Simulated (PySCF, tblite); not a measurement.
**C₃H₇Ge₂N: geometry, infrared bands and NMR shifts**

Aim: predict the infrared bands and NMR shifts of C₃H₇Ge₂N (`C#[C][Ge@H]1[NH][CH2][GeH2]1`).

Computed with tblite 0.8.0 and PySCF 2.14.0, with density-fitted response routines of our own, on a single molecule in the gas phase. Atoms are numbered from 0 throughout.

**1. The molecule as given**

13 atoms, charge 0, multiplicity 1; geometry from: force field or distance geometry start.

Bonds of the start (Å): C0–C1 1.22, C1–Ge2 1.88, Ge2–N3 1.83, N3–C4 1.46, C4–Ge5 1.94, Ge5–Ge2 2.38, C0–H6 1.06, Ge2–H7 1.53, N3–H8 1.05, C4–H9 1.11, C4–H10 1.11, Ge5–H11 1.54, Ge5–H12 1.52.

**2. Geometry optimisation with GFN2-xTB**

What the job is given:

```
{"job": {"kind": "relax", "xc": "GFN2-xTB", "basis": "xTB"}, "charge": 0, "multiplicity": 1}
C      3.369600     0.615800    -0.656600
C      2.222200     0.219100    -0.733700
Ge     0.460500    -0.423000    -0.818400
N     -0.328900    -0.812600     0.780800
C     -1.691700    -0.626900     0.305900
Ge    -1.172100     1.178700    -0.164700
H      4.358100     0.990100    -0.595200
H      0.124000    -1.309200    -2.016400
H     -0.186900    -1.775900     1.170900
H     -1.997600    -1.280700    -0.535800
H     -2.472600    -0.689000     1.095800
H     -0.802900     2.069100     1.032600
H     -1.886000     1.845200    -1.327800
```

The run is started by

```sh
OMP_NUM_THREADS=1 python probes_run.py task.json out
```

The driver reads the jobs from task.json and runs them one after another.

Log:

```text
step      E/eV     max force
  0    -452.01738    3.260
  1    -452.21407    4.112
  2    -452.27248    3.459
  3    -452.46414    1.366
  4    -452.54908    0.693
  5    -452.61796    0.918
  6    -452.68598    0.815
  7    -452.74980    0.622
  8    -452.79182    0.501
  9    -452.81717    0.453
 10    -452.83596    0.317
 11    -452.85432    0.331
 12    -452.87061    0.330
 13    -452.88389    0.327
 14    -452.89647    0.338
 15    -452.91118    0.374
 16    -452.92763    0.359
 17    -452.94359    0.321
 18    -452.95725    0.263
 19    -452.96808    0.269
 20    -452.97905    0.282
 21    -452.99348    0.420
 22    -453.00991    0.468
 23    -453.02452    0.357
 24    -453.03551    0.290
 25    -453.04363    0.198
 26    -453.05178    0.318
 27    -453.06212    0.412
 28    -453.07275    0.352
 29    -453.07951    0.192
 30    -453.08286    0.165
 31    -453.08608    0.151
 32    -453.09022    0.276
 33    -453.09637    0.344
 34    -453.10630    0.340
 35    -453.11677    0.194
 36    -453.12124    0.180
 37    -453.12619    0.167
 38    -453.13041    0.216
 39    -453.13601    0.210
 40    -453.14280    0.266
 41    -453.14824    0.176
 42    -453.15130    0.174
 43    -453.15384    0.177
 44    -453.15811    0.191
 45    -453.16160    0.153
 46    -453.16480    0.148
 47    -453.16713    0.122
 48    -453.16923    0.169
 49    -453.17155    0.154
 50    -453.17400    0.151
 51    -453.17583    0.148
 52    -453.17683    0.078
 53    -453.17734    0.056
 54    -453.17765    0.048
 55    -453.17813    0.073
 56    -453.17872    0.071
 57    -453.17931    0.087
 58    -453.17984    0.085
 59    -453.18029    0.053
 60    -453.18063    0.044
 61    -453.18088    0.047
 62    -453.18112    0.054
 63    -453.18143    0.073
 64    -453.18188    0.066
 65    -453.18250    0.081
 66    -453.18308    0.073
 67    -453.18347    0.047
 68    -453.18370    0.060
 69    -453.18388    0.037
 70    -453.18417    0.044
 71    -453.18458    0.047
 72    -453.18497    0.041
 73    -453.18528    0.038
 74    -453.18549    0.032
 75    -453.18565    0.029
 76    -453.18578    0.028
 77    -453.18588    0.025
 78    -453.18594    0.025
 79    -453.18597    0.019
 80    -453.18601    0.023
 81    -453.18608    0.029
 82    -453.18618    0.038
 83    -453.18630    0.032
 84    -453.18641    0.029
 85    -453.18650    0.022
 86    -453.18658    0.022
 87    -453.18669    0.033
 88    -453.18683    0.038
 89    -453.18698    0.049
 90    -453.18711    0.035
 91    -453.18729    0.023
 92    -453.18745    0.035
 93    -453.18768    0.041
 94    -453.18796    0.044
 95    -453.18825    0.071
 96    -453.18855    0.049
 97    -453.18881    0.061
 98    -453.18894    0.039
 99    -453.18909    0.036
100    -453.18920    0.029
101    -453.18935    0.026
102    -453.18952    0.030
103    -453.18968    0.033
104    -453.18982    0.032
105    -453.18991    0.021
106    -453.18996    0.028
107    -453.18999    0.029
108    -453.19002    0.018
109    -453.19007    0.017
110    -453.19012    0.015
111    -453.19017    0.013
112    -453.19022    0.014
113    -453.19026    0.019
114    -453.19030    0.019
115    -453.19037    0.027
116    -453.19046    0.029
117    -453.19062    0.038
118    -453.19080    0.040
119    -453.19095    0.044
120    -453.19103    0.021
121    -453.19106    0.012
122    -453.19108    0.010
123    -453.19111    0.018
124    -453.19116    0.030
125    -453.19125    0.042
126    -453.19135    0.039
127    -453.19141    0.022
128    -453.19144    0.007
```

Step by step: (not every step is listed)

| step | energy from step 0 (eV) | largest force (eV/Å) |
| --- | --- | --- |
| 0 | 0.0000 | 3.2602 |
| 1 | -0.1967 | 4.1115 |
| 2 | -0.2551 | 3.4590 |
| 3 | -0.4468 | 1.3657 |
| 4 | -0.5317 | 0.6929 |
| 5 | -0.6006 | 0.9178 |
| 6 | -0.6686 | 0.8150 |
| 7 | -0.7324 | 0.6223 |
| 8 | -0.7744 | 0.5013 |
| 19 | -0.9507 | 0.2686 |
| 30 | -1.0655 | 0.1653 |
| 41 | -1.1309 | 0.1757 |
| 52 | -1.1594 | 0.0778 |
| 63 | -1.1640 | 0.0733 |
| 74 | -1.1681 | 0.0318 |
| 85 | -1.1691 | 0.0223 |
| 96 | -1.1712 | 0.0490 |
| 107 | -1.1726 | 0.0291 |
| 118 | -1.1734 | 0.0400 |
| 123 | -1.1737 | 0.0184 |
| 124 | -1.1738 | 0.0302 |
| 125 | -1.1739 | 0.0425 |
| 126 | -1.1740 | 0.0387 |
| 127 | -1.1740 | 0.0220 |
| 128 | -1.1741 | 0.0073 |

Distances of close pairs at the start and the end, largest changes first:

| bond | before (Å) | after (Å) | change (Å) |
| --- | --- | --- | --- |
| C4–Ge5 | 1.937 | 2.005 | +0.068 |
| C1–Ge2 | 1.877 | 1.927 | +0.050 |
| N3–H8 | 1.049 | 1.007 | -0.042 |
| Ge2–Ge5 | 2.379 | 2.415 | +0.036 |
| Ge5–H11 | 1.537 | 1.520 | -0.017 |
| C4–H10 | 1.112 | 1.098 | -0.014 |
| C0–C1 | 1.216 | 1.204 | -0.013 |
| C4–H9 | 1.109 | 1.097 | -0.012 |

The final coordinates are the input of the step that follows.

**3. Infrared spectrum with GFN2-xTB**

What the job is given:

```
{"job": {"kind": "ir", "xc": "GFN2-xTB", "basis": "xTB"}, "charge": 0, "multiplicity": 1}
C      3.373923     0.413095    -0.204069
C      2.273374     0.177492    -0.630694
Ge     0.463284    -0.186701    -1.181440
N     -0.463588    -1.258343    -0.032807
C     -1.505277    -0.497713     0.642112
Ge    -1.375724     1.188422    -0.434893
H      4.348072     0.612174     0.145782
H      0.623628    -0.907702    -2.524529
H     -0.205270    -2.129382     0.402011
H     -2.474693    -1.006607     0.581525
H     -1.294043    -0.335829     1.707591
H     -1.184358     2.459427     0.376835
H     -2.583717     1.472153    -1.310145
```

Log:

```text
mode    cm-1     km/mol
  1      51.0      0.20
  2      76.3      1.19
  3     125.1     11.61
  4     207.9      7.81
  5     238.0      7.94
  6     248.9     23.28
  7     306.0     20.52
  8     335.5      9.72
  9     406.2     91.34
 10     452.1    375.50
 11     472.8     91.20
 12     478.2     40.56
 13     560.2     34.32
 14     607.3    230.41
 15     648.1     37.85
 16     662.9     53.72
 17     673.4     98.57
 18     695.8    103.51
 19     772.0     41.57
 20     818.9    310.35
 21    1053.2     35.59
 22    1126.3     16.19
 23    1134.4      8.90
 24    1281.7     11.94
 25    1482.0      1.85
 26    1736.8    500.29
 27    1803.5    456.55
 28    1899.2    688.31
 29    2168.2     17.74
 30    2838.0     85.30
 31    2886.8     71.66
 32    3330.6      0.17
 33    3446.7     14.18
```

The strongest bands and the atoms that carry them (share of the mass-weighted mode):

| cm⁻¹ | km/mol | atoms |
| --- | --- | --- |
| 452 | 375.5 | H11 28 %, H7 23 %, Ge2 11 % |
| 607 | 230.4 | C4 26 %, H7 23 %, H11 20 %, H12 11 % |
| 673 | 98.6 | H6 75 %, C0 15 % |
| 696 | 103.5 | H7 55 %, H6 30 % |
| 819 | 310.4 | H11 48 %, H12 47 % |
| 1737 | 500.3 | H7 95 % |
| 1804 | 456.6 | H11 52 %, H12 43 % |
| 1899 | 688.3 | H12 54 %, H11 44 % |

**4. NMR shieldings: PBE0/pcSseg-1**

Same as in step 3 but for these lines:

```diff
@@ -1,2 +1,2 @@
-{"job": {"kind": "ir", "xc": "GFN2-xTB", "basis": "xTB"}, "charge": 0, "multiplicity": 1}
+{"job": {"kind": "nmr", "xc": "PBE0", "basis": "pcSseg-1"}, "charge": 0, "multiplicity": 1}
 C      3.373923     0.413095    -0.204069
```

Method: GIAO PBE0/pcSseg-1 NMR shielding, non-relativistic, gas phase.

Log:

```text
coarse grid: 52800 points
cycle   1  E = -4325.8773020446  dE = -6.599e-01  |g| = 1.273e+00  |ddm| = 3.755e+00
cycle   2  E = -4325.7799156327  dE =  9.739e-02  |g| = 1.379e+00  |ddm| = 1.615e+00
cycle   3  E = -4326.0011019613  dE = -2.212e-01  |g| = 2.165e-01  |ddm| = 1.082e+00
cycle   4  E = -4326.0100477999  dE = -8.946e-03  |g| = 8.863e-02  |ddm| = 2.472e-01
cycle   5  E = -4326.0115926998  dE = -1.545e-03  |g| = 1.211e-02  |ddm| = 8.427e-02
cycle   6  E = -4326.0116228249  dE = -3.013e-05  |g| = 5.181e-03  |ddm| = 1.606e-02
cycle   7  E = -4326.0116276498  dE = -4.825e-06  |g| = 2.813e-03  |ddm| = 4.957e-03
final grid: 108296 points
cycle   8  E = -4326.0116372551  dE =  7.873e-06  |g| = 6.238e-03  |ddm| = 6.718e-03
cycle   9  E = -4326.0115945012  dE =  4.275e-05  |g| = 1.438e-02  |ddm| = 1.420e-02
cycle  10  E = -4326.0116472195  dE = -5.272e-05  |g| = 3.790e-04  |ddm| = 9.713e-03
cycle  11  E = -4326.0116472550  dE = -3.546e-08  |g| = 7.030e-05  |ddm| = 4.569e-04
cycle  12  E = -4326.0116472554  dE = -4.475e-10  |g| = 4.197e-06  |ddm| = 3.919e-05
converged SCF energy = -4326.0116472554

GIAO shielding tensors (ppm)
atom      isotropic    diamagn.    paramagn.     s11        s22        s33       span
  0 C       84.132     260.054    -175.922      4.170      9.563    238.664    234.495
  1 C       93.832     269.080    -175.248     -8.221     -3.495    293.211    301.432
  2 Ge    1373.653    2752.807   -1379.154   1222.379   1343.929   1554.652    332.273
  3 N      226.225     324.865     -98.639    157.648    221.641    299.388    141.740
  4 C      138.656     244.718    -106.062    102.357    129.150    184.462     82.105
  5 Ge    1464.149    2755.518   -1291.369   1317.444   1424.056   1650.945    333.502
  6 H       29.591      33.376      -3.784     24.566     24.776     39.432     14.866
  7 H       25.477      26.060      -0.583     18.163     21.116     37.153     18.990
  8 H       31.543      32.993      -1.450     21.180     28.903     44.545     23.365
  9 H       27.830      28.176      -0.345     22.812     25.707     34.972     12.160
 10 H       27.695      29.498      -1.804     22.891     25.763     34.430     11.539
 11 H       26.735      28.334      -1.599     20.848     21.572     37.784     16.936
 12 H       26.728      28.104      -1.376     20.782     21.430     37.970     17.188
```

Wall time 51 s (1 thread of Arm Neoverse N1, shared host); peak memory 0.99 GiB.

The references, computed at this level on geometries of the same kind, shield at (ppm): ¹H TMS 31.72, ¹³C TMS 186.9, ¹⁵N NH3 267.7, ⁷³Ge GeMe4 1331. Their shielding less the atom's gives the shift. The references are single molecules in the gas phase, so shifts against H2O, NH3, PH3, H3PO4 or CFCl3 are not on the usual liquid scales and can be off by tens of ppm.

| atoms | environment | σ (ppm) | δ (ppm) |
| --- | --- | --- | --- |
| C0 | terminal alkyne carbon | 84.1 | 102.8 |
| C1 | alkyne carbon | 93.8 | 93.1 |
| C4 | sp3 CH2 bonded to Ge and N | 138.7 | 48.3 |
| H7 | hydrogen on a germanium bonded to C, Ge, N, in a 4-membered ring | 25.48 | 6.24 |
| H12 | hydrogen on a germanium bonded to C, Ge, in a 4-membered ring | 26.73 | 4.99 |
| H11 | hydrogen on a germanium bonded to C, Ge, in a 4-membered ring | 26.73 | 4.98 |
| H10 | hydrogen on an sp3 CH2 bonded to Ge and N | 27.69 | 4.02 |
| H9 | hydrogen on an sp3 CH2 bonded to Ge and N | 27.83 | 3.89 |
| H6 | hydrogen on a terminal alkyne carbon | 29.59 | 2.13 |
| H8 | hydrogen on a nitrogen bonded to C, Ge, in a 4-membered ring | 31.54 | 0.17 |
| Ge2 | germanium bonded to C, Ge, N, H, in a 4-membered ring | 1374 | -43 |
| Ge5 | germanium bonded to C, Ge, 2 H, in a 4-membered ring | 1464 | -133 |
| N3 | nitrogen bonded to C, Ge, H, in a 4-membered ring | 226.2 | 41.5 |

Charges from the same density, by scheme (e):

| atoms | Mulliken | IAO | Hirshfeld | ESP fit |
| --- | --- | --- | --- | --- |
| C0 | -0.31 | -0.20 | -0.10 | -0.43 |
| C1 | -0.17 | -0.31 | -0.17 | -0.03 |
| Ge2 | 0.79 | 0.67 | 0.33 | 0.28 |
| N3 | -0.73 | -0.64 | -0.26 | -0.56 |
| C4 | -0.18 | -0.37 | -0.11 | -0.02 |
| Ge5 | 0.10 | 0.36 | 0.25 | 0.13 |

Mayer bond orders: C0–C1 2.70, C1–Ge2 0.74, Ge2–N3 0.90, N3–C4 0.93, C4–Ge5 0.93, Ge5–Ge2 0.90.

Ring of atoms Ge2, N3, C4, Ge5: NICS(0) -2.5, NICS(1) -0.8, NICS(1)zz 4.8 ppm (means of both faces).

**5. Results**

```
                                 quantity                                         value
strongest single infrared mode (GFN2-xTB)                         1899 cm⁻¹, 688 km/mol
             zero-point energy (GFN2-xTB)                                 50.1 kcal/mol
   ¹³C shifts against TMS (PBE0/pcSseg-1)                         102.8, 93.1, 48.3 ppm
    ¹H shifts against TMS (PBE0/pcSseg-1)  6.24, 4.99, 4.98, 4.02, 3.89, 2.13, 0.17 ppm
⁷³Ge shifts against GeMe4 (PBE0/pcSseg-1)                                 -43, -133 ppm
   ¹⁵N shifts against NH3 (PBE0/pcSseg-1)                                      41.5 ppm
```

**Reading.** Relaxing lowered the energy by 1.174 eV in 128 steps; the close pair that moved most is C4–Ge5, from 1.937 to 2.005 Å. All 33 modes are real, so the xTB geometry is a minimum. The strongest single mode, at 1899 cm⁻¹, moves mainly H12 and H11. GFN2-xTB is a fitted tight-binding method: band positions and strengths are rough. Its intensities can rank the bands wrongly. Spin-orbit coupling is left out, which matters for shieldings and couplings at and beside the heavy atoms.
